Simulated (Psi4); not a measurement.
**wB97M-V/aug-cc-pVTZ run of H2 (hydrogen)**

Aim: the vertical singlet–triplet gap of H2 (hydrogen) at wB97M-V/aug-cc-pVTZ, from 2 runs. 

The calculation is run with Psi4 1.11.

9 further runs of the same task are left out: 7 that didn't finish, 2 set aside as unsound or not needed.

### 1 The molecule

H2: 2 atoms, total charge 0, spin state singlet. SMILES: `[H][H]`. The coordinates come from a PBE0-D4/def2-TZVP relaxation.

Bond lengths: H1–H2 0.746 Å.

### 2 The energy at wB97M-V/aug-cc-pVTZ

h2.xyz

```xyz
2
H2
H      0.319300    -0.099200     0.165500
H     -0.319300     0.099200    -0.165500
```

run.py

```python
import numpy as np
from ase.calculators.psi4 import Psi4
from ase.io import read

mol = read('h2.xyz')
calc = Psi4(atoms=mol, method='wb97m-v', basis='aug-cc-pVTZ', memory='1600MB', num_threads=1, charge=0, multiplicity=1, label='psi4-calc')
calc.psi4.set_options({'puream': True, 'e_convergence': 1e-09, 'd_convergence': 1e-08, 'scf_type': 'pk', 'dft_radial_points': 99, 'dft_spherical_points': 590})
mol.calc = calc

print(f'energy: {mol.get_potential_energy():.6f} eV')
```

Started as:

```sh
$ python run.py
```

psi4-calc.dat:

```text
[...]
  Running in c1 symmetry.
[...]
  Nuclear repulsion =    0.709214241018519
[...]
  Multiplicity = 1
[...]
  Nalpha       = 1
  Nbeta        = 1
[...]
    Number of basis functions: 46
[...]
   @RKS iter   1:    -1.15987551007950   -2.72646e-01   1.18371e-03 ADIIS/DIIS
[...]
   @RKS iter   6:    -1.16141405492168   -1.45199e-11   2.74918e-09 DIIS
[...]
    Orbital Energies [Eh]
    ---------------------
    Doubly Occupied:
       1A     -0.531359
    Virtual:
       2A      0.037102     3A      0.039618     4A      0.160251
       5A      0.176935     6A      0.176935     7A      0.254894
       8A      0.265707     9A      0.265707    10A      0.372988
      11A      0.378407    12A      0.658250    13A      0.727804
      14A      0.727804    15A      0.823321    16A      0.823321
      17A      0.830819    18A      0.830819    19A      0.835387
      20A      0.966844    21A      0.980517    22A      0.980517
      23A      0.997410    24A      0.997410    25A      1.393616
[...]
  @RKS Final Energy:    -1.16141405492168
   => Energetics <=
    Nuclear Repulsion Energy =              0.7092142410185192
    One-Electron Energy =                  -2.4945140157075194
    Two-Electron Energy =                   0.9572198873604945
    DFT Exchange-Correlation Energy =      -0.3422346739111765
    Empirical Dispersion Energy =           0.0000000000000000
    VV10 Nonlocal Energy =                  0.0089005063180036
    Total Energy =                         -1.1614140549216785
[...]
 Multipole Moments:
 ------------------------------------------------------------------------------------
     Multipole            Electronic (a.u.)      Nuclear  (a.u.)        Total (a.u.)
 ------------------------------------------------------------------------------------
 L = 1.  Multiply by 2.5417464519 to convert [e a0] to [Debye]
 Dipole X            :          0.0000000            0.0000000            0.0000000
 Dipole Y            :         -0.0000000            0.0000000           -0.0000000
 Dipole Z            :          0.0000000            0.0000000            0.0000000
 Magnitude           :                                                    0.0000000
[...]
```

The script printed:

```text
energy: -31.603686 eV
```

Wall time 5.1 s (1 thread of AMD EPYC 9R45 (Zen 5), shared host); peak memory 0.61 GiB.

### 3 The triplet

h2.xyz is that of step 2.

run.py

```python
import numpy as np
from ase.calculators.psi4 import Psi4
from ase.io import read

a = read('h2.xyz')
calc = Psi4(atoms=a, method='wb97m-v', basis='aug-cc-pVTZ', memory='1600MB', num_threads=1, charge=0, multiplicity=3, label='psi4-calc', reference='uks')
calc.psi4.set_options({'puream': True, 'e_convergence': 1e-09, 'd_convergence': 1e-08, 'scf_type': 'pk', 'dft_radial_points': 99, 'dft_spherical_points': 590, 'maxiter': 100})
a.calc = calc

print(f'energy: {a.get_potential_energy():.6f} eV')
```

Started as:

```sh
$ python run.py
```

psi4-calc.dat:

```text
[...]
  Running in c1 symmetry.
[...]
  Nuclear repulsion =    0.709214241018519
[...]
  Multiplicity = 3
[...]
  Nalpha       = 2
  Nbeta        = 0
[...]
    Number of basis functions: 46
[...]
   @UKS iter   1:    -0.70888262471974    1.78347e-01   3.59357e-03 DIIS/ADIIS
[...]
   @UKS iter   8:    -0.77750355622483   -5.76162e-11   6.21045e-09 DIIS
[...]
   @S^2 Observed:                2.000000000E+00
[...]
    Orbital Energies [Eh]
    ---------------------
    Alpha Occupied:
       1A     -0.772419     2A     -0.187214
    Alpha Virtual:
       3A      0.015188     4A      0.065202     5A      0.117890
       6A      0.117890     7A      0.216069     8A      0.242524
       9A      0.242524    10A      0.300760    11A      0.308698
      12A      0.570787    13A      0.645501    14A      0.645508
      15A      0.692942    16A      0.692942    17A      0.736974
      18A      0.736974    19A      0.746942    20A      0.870922
      21A      0.913648    22A      0.913652    23A      0.915482
      24A      0.915482    25A      1.225416    26A      1.655357
[...]
  @UKS Final Energy:    -0.77750355622483
   => Energetics <=
    Nuclear Repulsion Energy =              0.7092142410185192
    One-Electron Energy =                  -1.8397344372195272
    Two-Electron Energy =                   0.6394383693439633
    DFT Exchange-Correlation Energy =      -0.2951725696253765
    Empirical Dispersion Energy =           0.0000000000000000
    VV10 Nonlocal Energy =                  0.0087508402575871
    Total Energy =                         -0.7775035562248342
[...]
 Multipole Moments:
 ------------------------------------------------------------------------------------
     Multipole            Electronic (a.u.)      Nuclear  (a.u.)        Total (a.u.)
 ------------------------------------------------------------------------------------
 L = 1.  Multiply by 2.5417464519 to convert [e a0] to [Debye]
 Dipole X            :          0.0000000            0.0000000            0.0000000
 Dipole Y            :         -0.0000000            0.0000000           -0.0000000
 Dipole Z            :         -0.0000000            0.0000000           -0.0000000
 Magnitude           :                                                    0.0000000
[...]
```

The script printed:

```text
energy: -21.156949 eV
```

Wall time 7.2 s (1 thread of AMD EPYC 9R45 (Zen 5), shared host); peak memory 0.61 GiB.

### 4 Outcome

At wB97M-V/aug-cc-pVTZ:

| quantity | value |
| --- | --- |
| singlet: total energy | -1.16141 Eh |
| singlet: dipole moment | 0.00 D |
| singlet: HOMO energy | -14.46 eV |
| singlet: LUMO energy | 1.01 eV |
| singlet: HOMO–LUMO gap | 15.47 eV |
| triplet: total energy | -0.77750 Eh |
| triplet: dipole moment | 0.00 D |
| triplet: HOMO energy (highest over α and β) | -5.09 eV |
| triplet: ⟨S²⟩ | 2.000 |
| vertical energy of the triplet above the singlet | 10.447 eV |

At this shape the triplet lies 10.45 eV (1008 kJ/mol) above the singlet.
